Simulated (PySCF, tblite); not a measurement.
# C₃H₁₀BCl₂Ga: geometry, infrared bands and NMR shifts

Wanted: the infrared bands and NMR shifts of C₃H₁₀BCl₂Ga (`CCC[BH-]1[Cl+][GaH2-][Cl+]1`), by calculation.

Computed with tblite 0.8.0 and PySCF 2.14.0, with density-fitted response routines of our own, on a single molecule in the gas phase. Atoms are numbered from 0 throughout.

## 1. The molecule as given

17 atoms, charge 0, multiplicity 1; geometry from: force field or distance geometry start.

Bonds of the start (Å): C0–C1 1.49, C1–C2 1.55, C2–B3 1.59, B3–Cl4 1.83, Cl4–Ga5 2.16, Ga5–Cl6 2.19, Cl6–B3 1.83, C0–H7 1.12, C0–H8 1.11, C0–H9 1.13, C1–H10 1.12, C1–H11 1.09, C2–H12 1.10, C2–H13 1.09, B3–H14 1.20, Ga5–H15 1.60, Ga5–H16 1.59.

## 2. Optimising the geometry with GFN2-xTB

What the job is given:

```
{"job": {"kind": "relax", "xc": "GFN2-xTB", "basis": "xTB"}, "charge": 0, "multiplicity": 1}
C     -2.604200     0.487700     0.318200
C     -1.492100    -0.428000    -0.075400
C     -0.227800     0.028300     0.695100
B      0.903400    -0.980200     0.226700
Cl     1.847600    -0.250000    -1.156100
Ga     3.254700     0.626500     0.225100
Cl     2.401000    -1.091000     1.274100
H     -2.214600     1.534800     0.323600
H     -2.962300     0.171500     1.317200
H     -3.440800     0.350300    -0.427000
H     -1.715400    -1.476200     0.234200
H     -1.321700    -0.441500    -1.156000
H     -0.061200     1.053000     0.327100
H     -0.412500     0.028000     1.772800
H      0.382900    -2.024000    -0.040300
H      4.780600     0.461800    -0.219800
H      2.875400     1.960800     1.000100
```

On the command line:

```
> OMP_NUM_THREADS=1 python probes_run.py task.json out
```

One launch serves the whole session: the jobs run in the order shown.

What it wrote:

```text
step      E/eV     max force
  0    -630.02754    2.362
  1    -630.26932    1.589
  2    -630.46496    0.720
  3    -630.51743    0.651
  4    -630.55593    0.568
  5    -630.59014    0.506
  6    -630.62685    0.472
  7    -630.65552    0.356
  8    -630.67716    0.393
  9    -630.69420    0.476
 10    -630.70885    0.374
 11    -630.71773    0.175
 12    -630.72311    0.178
 13    -630.72886    0.203
 14    -630.73547    0.203
 15    -630.74164    0.206
 16    -630.74633    0.160
 17    -630.74972    0.114
 18    -630.75271    0.135
 19    -630.75664    0.172
 20    -630.76203    0.203
 21    -630.76861    0.180
 22    -630.77517    0.207
 23    -630.78075    0.179
 24    -630.78576    0.205
 25    -630.79061    0.188
 26    -630.79527    0.193
 27    -630.79949    0.181
 28    -630.80279    0.121
 29    -630.80497    0.087
 30    -630.80643    0.082
 31    -630.80765    0.096
 32    -630.80875    0.085
 33    -630.80963    0.064
 34    -630.81039    0.065
 35    -630.81119    0.088
 36    -630.81206    0.106
 37    -630.81279    0.076
 38    -630.81326    0.061
 39    -630.81360    0.053
 40    -630.81399    0.066
 41    -630.81451    0.087
 42    -630.81513    0.073
 43    -630.81577    0.062
 44    -630.81640    0.055
 45    -630.81705    0.074
 46    -630.81776    0.089
 47    -630.81848    0.067
 48    -630.81920    0.070
 49    -630.82004    0.074
 50    -630.82115    0.096
 51    -630.82248    0.109
 52    -630.82372    0.106
 53    -630.82460    0.082
 54    -630.82519    0.056
 55    -630.82573    0.078
 56    -630.82631    0.082
 57    -630.82697    0.072
 58    -630.82765    0.067
 59    -630.82819    0.068
 60    -630.82867    0.061
 61    -630.82906    0.066
 62    -630.82938    0.046
 63    -630.82966    0.046
 64    -630.82993    0.042
 65    -630.83020    0.050
 66    -630.83045    0.045
 67    -630.83068    0.039
 68    -630.83091    0.037
 69    -630.83116    0.041
 70    -630.83145    0.053
 71    -630.83178    0.046
 72    -630.83208    0.038
 73    -630.83231    0.037
 74    -630.83253    0.048
 75    -630.83284    0.063
 76    -630.83325    0.062
 77    -630.83369    0.043
 78    -630.83402    0.040
 79    -630.83423    0.034
 80    -630.83440    0.033
 81    -630.83460    0.033
 82    -630.83477    0.030
 83    -630.83490    0.025
 84    -630.83502    0.026
 85    -630.83516    0.027
 86    -630.83525    0.019
 87    -630.83533    0.018
 88    -630.83539    0.017
 89    -630.83545    0.017
 90    -630.83551    0.015
 91    -630.83556    0.016
 92    -630.83559    0.014
 93    -630.83563    0.015
 94    -630.83568    0.013
 95    -630.83570    0.009
```

Hardware: 1 thread of Arm Neoverse N1, shared host.

The steps of the relaxation: (not every step is listed)

```
step  energy from step 0 (eV)  largest force (eV/Å)
   0                   0.0000                2.3620
   1                  -0.2418                1.5892
   2                  -0.4374                0.7199
   3                  -0.4899                0.6505
   4                  -0.5284                0.5683
   5                  -0.5626                0.5065
   6                  -0.5993                0.4716
   7                  -0.6280                0.3555
   8                  -0.6496                0.3932
  16                  -0.7188                0.1602
  24                  -0.7582                0.2053
  32                  -0.7812                0.0852
  40                  -0.7864                0.0664
  48                  -0.7917                0.0699
  56                  -0.7988                0.0823
  64                  -0.8024                0.0420
  72                  -0.8045                0.0379
  80                  -0.8069                0.0328
  88                  -0.8078                0.0169
  90                  -0.8080                0.0153
  91                  -0.8080                0.0157
  92                  -0.8080                0.0142
  93                  -0.8081                0.0153
  94                  -0.8081                0.0131
  95                  -0.8082                0.0091
```

Distances of close pairs at the start and the end, largest changes first:

```
   bond  before (Å)  after (Å)  change (Å)
Cl4–Ga5       2.158      2.257      +0.099
 B3–Cl4       1.827      1.909      +0.082
Ga5–Cl6       2.186      2.261      +0.074
 B3–Cl6       1.831      1.905      +0.074
Ga5–H15       1.598      1.551      -0.047
  C0–H9       1.129      1.088      -0.041
Ga5–H16       1.589      1.553      -0.036
  C0–C1       1.493      1.524      +0.031
```

The end geometry stands in the next job.

## 3. Infrared spectrum with GFN2-xTB

What the job is given:

```
{"job": {"kind": "ir", "xc": "GFN2-xTB", "basis": "xTB"}, "charge": 0, "multiplicity": 1}
C     -2.645385     0.551699     0.289878
C     -1.473961    -0.317024    -0.152291
C     -0.290685    -0.225698     0.818733
B      0.987597    -1.084636     0.357978
Cl     1.717273    -0.295310    -1.219556
Ga     3.261979     0.694957     0.093866
Cl     2.409899    -0.773494     1.586341
H     -2.346397     1.596415     0.344465
H     -2.999178     0.244473     1.271354
H     -3.470466     0.468003    -0.413732
H     -1.796215    -1.357751    -0.222145
H     -1.151075    -0.004564    -1.147733
H     -0.017754     0.833366     0.927448
H     -0.635149    -0.558063     1.801821
H      0.860683    -2.241224     0.188390
H      4.707437     0.323456    -0.327804
H      2.874400     2.157423     0.442539
```

What it wrote:

```text
mode    cm-1     km/mol
  1      24.7      0.01
  2      77.2      0.03
  3      81.9      0.03
  4     129.5      0.14
  5     175.6     10.71
  6     234.2     26.54
  7     236.3      0.41
  8     266.6     11.23
  9     275.1      1.43
 10     322.2     20.24
 11     343.8      0.38
 12     384.4     62.91
 13     401.4      8.72
 14     446.5      2.98
 15     519.4    283.35
 16     570.3     66.13
 17     687.8    387.95
 18     771.3     18.11
 19     851.9      0.13
 20     911.1      8.23
 21     959.5      4.51
 22     963.5    113.83
 23    1018.3     50.71
 24    1077.9     38.82
 25    1093.1     12.15
 26    1119.8     36.71
 27    1233.9      0.97
 28    1269.3     12.07
 29    1284.4      2.65
 30    1356.4      8.97
 31    1415.4      1.68
 32    1486.9      3.74
 33    1497.9      0.64
 34    1504.7      3.08
 35    1506.0      1.42
 36    1699.3    328.31
 37    1710.6    287.25
 38    2598.8     58.04
 39    2891.5     61.32
 40    2964.6     10.60
 41    2974.4     58.49
 42    2986.8     29.87
 43    3030.1     51.96
 44    3034.1     49.58
 45    3038.5     30.89
```

The strongest bands and the atoms that carry them (share of the mass-weighted mode):

```csv
cm⁻¹,km/mol,atoms
384,62.9,"H15 44 %, H16 44 %"
519,283.4,"H16 41 %, H15 35 %, B3 13 %"
570,66.1,B3 68 %
688,387.9,"H16 50 %, H15 49 %"
964,113.8,H14 88 %
1699,328.3,H16 98 %
1711,287.2,H15 98 %
2892,61.3,H12 92 %
```

## 4. Nuclear shieldings: PBE0/pcSseg-1

Settings changed since step 3:

```diff
@@ -1,2 +1,2 @@
-{"job": {"kind": "ir", "xc": "GFN2-xTB", "basis": "xTB"}, "charge": 0, "multiplicity": 1}
+{"job": {"kind": "nmr", "xc": "PBE0", "basis": "pcSseg-1"}, "charge": 0, "multiplicity": 1}
 C     -2.645385     0.551699     0.289878
```

Method: GIAO PBE0/pcSseg-1 NMR shielding, non-relativistic, gas phase.

What it wrote:

```text
coarse grid: 65488 points
cycle   1  E = -2989.4099041087  dE =  9.959e-02  |g| = 1.031e+00  |ddm| = 3.683e+00
cycle   2  E = -2989.3552858792  dE =  5.462e-02  |g| = 1.203e+00  |ddm| = 1.278e+00
cycle   3  E = -2989.5176437185  dE = -1.624e-01  |g| = 6.714e-02  |ddm| = 7.639e-01
cycle   4  E = -2989.5181563344  dE = -5.126e-04  |g| = 2.005e-02  |ddm| = 6.018e-02
cycle   5  E = -2989.5182504442  dE = -9.411e-05  |g| = 3.983e-03  |ddm| = 1.857e-02
cycle   6  E = -2989.5182541850  dE = -3.741e-06  |g| = 9.240e-04  |ddm| = 4.585e-03
final grid: 135336 points
cycle   7  E = -2989.5183124637  dE = -6.269e-08  |g| = 9.153e-04  |ddm| = 2.492e-03
cycle   8  E = -2989.5183124025  dE =  6.120e-08  |g| = 1.034e-03  |ddm| = 1.893e-03
cycle   9  E = -2989.5183126701  dE = -2.676e-07  |g| = 8.202e-05  |ddm| = 1.016e-03
cycle  10  E = -2989.5183126718  dE = -1.739e-09  |g| = 1.101e-05  |ddm| = 1.018e-04
cycle  11  E = -2989.5183126719  dE = -3.593e-11  |g| = 2.940e-06  |ddm| = 1.324e-05
converged SCF energy = -2989.5183126719

GIAO shielding tensors (ppm)
atom      isotropic    diamagn.    paramagn.     s11        s22        s33       span
  0 C      167.050     245.069     -78.019    153.667    159.775    187.709     34.043
  1 C      163.891     247.120     -83.229    155.016    164.581    172.076     17.060
  2 C      150.213     251.181    -100.969    133.502    145.503    171.632     38.130
  3 B       93.079     188.152     -95.073     77.321     98.542    103.373     26.051
  4 Cl     918.625    1149.748    -231.123    748.504    952.828   1054.542    306.039
  5 Ga    1418.005    2636.993   -1218.988   1235.316   1327.642   1691.058    455.742
  6 Cl     912.159    1149.021    -236.862    731.261    952.125   1053.092    321.831
  7 H       30.728      29.489       1.239     26.413     29.563     36.208      9.795
  8 H       30.678      28.681       1.997     26.518     28.743     36.773     10.255
  9 H       30.329      27.672       2.657     25.456     27.377     38.155     12.699
 10 H       30.399      31.178      -0.779     24.867     30.106     36.225     11.358
 11 H       30.407      32.211      -1.804     24.377     32.457     34.388     10.011
 12 H       30.598      32.870      -2.272     26.492     31.448     33.854      7.362
 13 H       30.557      32.327      -1.770     25.685     31.234     34.753      9.068
 14 H       27.581      29.322      -1.742     25.355     27.035     30.353      4.997
 15 H       26.312      27.478      -1.166     20.205     20.588     38.143     17.938
 16 H       26.129      27.799      -1.670     19.860     21.629     36.898     17.038
```

It took 92 s on 1 thread of Arm Neoverse N1, shared host; peak memory 1 GiB.

Shifts follow as δ = σ(reference) − σ, with reference shieldings (ppm) from runs at the same level and on the same kind of geometry: ¹H TMS 31.72, ¹³C TMS 186.9, ¹¹B BF3·OEt2 100.1, ³⁵Cl HCl 950. The references are single molecules in the gas phase. Atoms listed in one row are averaged.

```
     atoms                                                  environment  σ (ppm)  δ (ppm)
        C2                                          sp3 CH2 bonded to B    150.2     36.7
        C1                                                      sp3 CH2    163.9     23.0
        C0                                                methyl carbon    167.1     19.9
       H16        hydrogen on a Ga bonded to 2 Cl, in a 4-membered ring    26.13     5.59
       H15        hydrogen on a Ga bonded to 2 Cl, in a 4-membered ring    26.31     5.41
       H14  hydrogen on a boron bonded to C, 2 Cl, in a 4-membered ring    27.58     4.14
  H10, H11                                       hydrogen on an sp3 CH2    30.40     1.31
  H12, H13                           hydrogen on an sp3 CH2 bonded to B    30.58     1.14
H7, H8, H9                                  hydrogen on a methyl carbon    30.58     1.14
        B3             boron bonded to C, 2 Cl, H, in a 4-membered ring     93.1      7.0
  Cl4, Cl6               chlorine bonded to B, Ga, in a 4-membered ring      915       34
       Ga5                 Ga bonded to 2 Cl, 2 H, in a 4-membered ring     1418        –
```

Charges from the same density, by scheme (e):

```
   atoms  Mulliken    IAO  Hirshfeld  ESP fit
      C0     -0.25  -0.41      -0.12    -0.50
      C1     -0.30  -0.24      -0.07     0.26
      C2     -0.38  -0.38      -0.16    -0.05
      B3      0.16  -0.06       0.05    -0.10
Cl4, Cl6     -0.24  -0.03       0.03    -0.10
     Ga5      0.53   0.47       0.34     0.64
```

Mayer bond orders: C0–C1 1.07, C1–C2 1.03, C2–B3 1.01, B3–Cl4 0.65, Cl4–Ga5 0.51, Ga5–Cl6 0.52, Cl6–B3 0.63.

The fields below are evaluated on a grid from the run's orbitals.

Frontier orbitals at PBE0/pcSseg-1, with the share of their density that lies nearest to each atom:

```
orbital  energy (eV)                                                       lies on
   HOMO        -8.12   C2 16 %; Cl4, Cl6 about 13 % each; H15, H16 about 11 % each
   LUMO        -0.63  Ga5 31 %; H15, H16 about 18 % each; Cl4, Cl6 about 11 % each
```

ELF in a plane through or near 6 of the atoms.

Values, 10 rows by 14 columns:
```
0.00 0.00 0.00 0.00 0.00 0.00 0.00 0.00 0.00 0.00 0.00 0.00 0.00 0.00
0.00 0.00 0.00 0.01 0.24 0.03 0.00 0.00 0.00 0.00 0.00 0.00 0.00 0.00
0.00 0.00 0.00 0.51 1.00 0.98 0.00 0.00 0.06 0.79 0.02 0.00 0.00 0.00
0.00 0.00 0.13 0.32 0.95 0.82 0.01 0.38 0.47 1.00 0.16 0.01 0.00 0.00
0.00 0.20 1.00 0.18 0.68 0.14 0.12 0.76 0.20 0.22 0.70 0.17 0.00 0.00
0.00 0.13 1.00 0.70 0.13 0.13 0.62 0.54 0.38 0.65 0.33 0.05 0.00 0.00
0.00 0.00 0.18 0.02 0.15 0.25 0.28 0.31 0.80 0.79 0.01 0.00 0.00 0.00
0.00 0.00 0.00 0.00 0.02 0.35 1.00 0.46 0.28 0.51 0.00 0.00 0.00 0.00
0.00 0.00 0.00 0.00 0.00 0.13 0.95 0.18 0.00 0.00 0.00 0.00 0.00 0.00
0.00 0.00 0.00 0.00 0.00 0.00 0.00 0.00 0.00 0.00 0.00 0.00 0.00 0.00
```
The map spans 14.6 Å across and 9.7 Å up, centred on the molecule. Atoms in the plane (x, y in Å): C0 (2.6, 0.6), B3 (-1.0, -1.1), Ga5 (-3.3, 0.7), H7 (2.3, 1.6), H14 (-0.9, -2.2), H16 (-2.9, 2.1).

log10 of the density (e/Å³) in the same plane.

Ten even steps from ' ' (-4.0) to '@' (1.6):
```
                                                        
              ......                                    
          ....::::::::..                                
          ::::--==----::..      ........                
        ..::--++++++==--........::------::..            
      ..::--==++****++--::::::::--++++==--::..          
    ..::--==++**##**++----====--==**##**==--::..        
  ..::--==++++####**++====++++==++**##**++==--..        
  ..::==++****@@@@**++==++****++++##%%##**++--::        
  ..::==++****%%%%**++++++********######**++--::        
  ..::==++++++****++++****##########****++==--..        
  ..::--======++++++****####****##****++==--::..        
    ..::::----====++++**%%**++++****++==::::..          
      ..::::::--====++**##**++==++++++--::              
          ....::----==**##**==--====--::..              
              ..::--==++**++==::::::::..                
                ..::::--==--::....                      
                  ....::::::..                          
                        ..                              
                                                        
```
The map spans 14.6 Å across and 9.7 Å up, centred on the molecule. Atoms in the plane (x, y in Å): C0 (2.6, 0.6), B3 (-1.0, -1.1), Ga5 (-3.3, 0.7), H7 (2.3, 1.6), H14 (-0.9, -2.2), H16 (-2.9, 2.1).

On the surface of density 0.002 e/bohr³ the electrostatic potential runs from -0.14 to 1.83 V.

## 5. Outcome

| quantity | value |
| --- | --- |
| strongest single infrared mode (GFN2-xTB) | 688 cm⁻¹, 388 km/mol |
| zero-point energy (GFN2-xTB) | 76.4 kcal/mol |
| ¹³C shifts against TMS (PBE0/pcSseg-1) | 36.7, 23.0, 19.9 ppm |
| ¹H shifts against TMS (PBE0/pcSseg-1, means over atoms taken as alike) | 5.59, 5.41, 4.14, 1.31, 1.14, 1.14 ppm |
| ¹¹B shifts against BF3·OEt2 (PBE0/pcSseg-1) | 7.0 ppm |
| ³⁵Cl shifts against HCl (PBE0/pcSseg-1, means over atoms taken as alike) | 34 ppm |
| shieldings of Ga (PBE0/pcSseg-1) | Ga5 1418.0 ppm |
| surface potential, least and greatest | -0.14 V and 1.83 V |

**Reading.** Over 95 steps the energy fell by 0.808 eV; of the close pairs, Cl4–Ga5 changed most, 2.158 to 2.257 Å. No mode is imaginary among the 45: a minimum at this level. The strongest single mode, at 688 cm⁻¹, moves mainly H16 and H15. Unscaled tight-binding wavenumbers are off by several per cent, some by more. Its intensities can rank the bands wrongly. At PBE0/pcSseg-1: The widest tensor belongs to Ga5: span 456 ppm, with a paramagnetic part of -1219 ppm. At PBE0/pcSseg-1, counted by nearest atom on the grid, the HOMO lies on C2 16 %; Cl4, Cl6 about 13 % each, the LUMO on Ga5 31 %; H15, H16 about 18 % each. Spin-orbit coupling is left out, which matters for shieldings and couplings at and beside the heavy atoms.
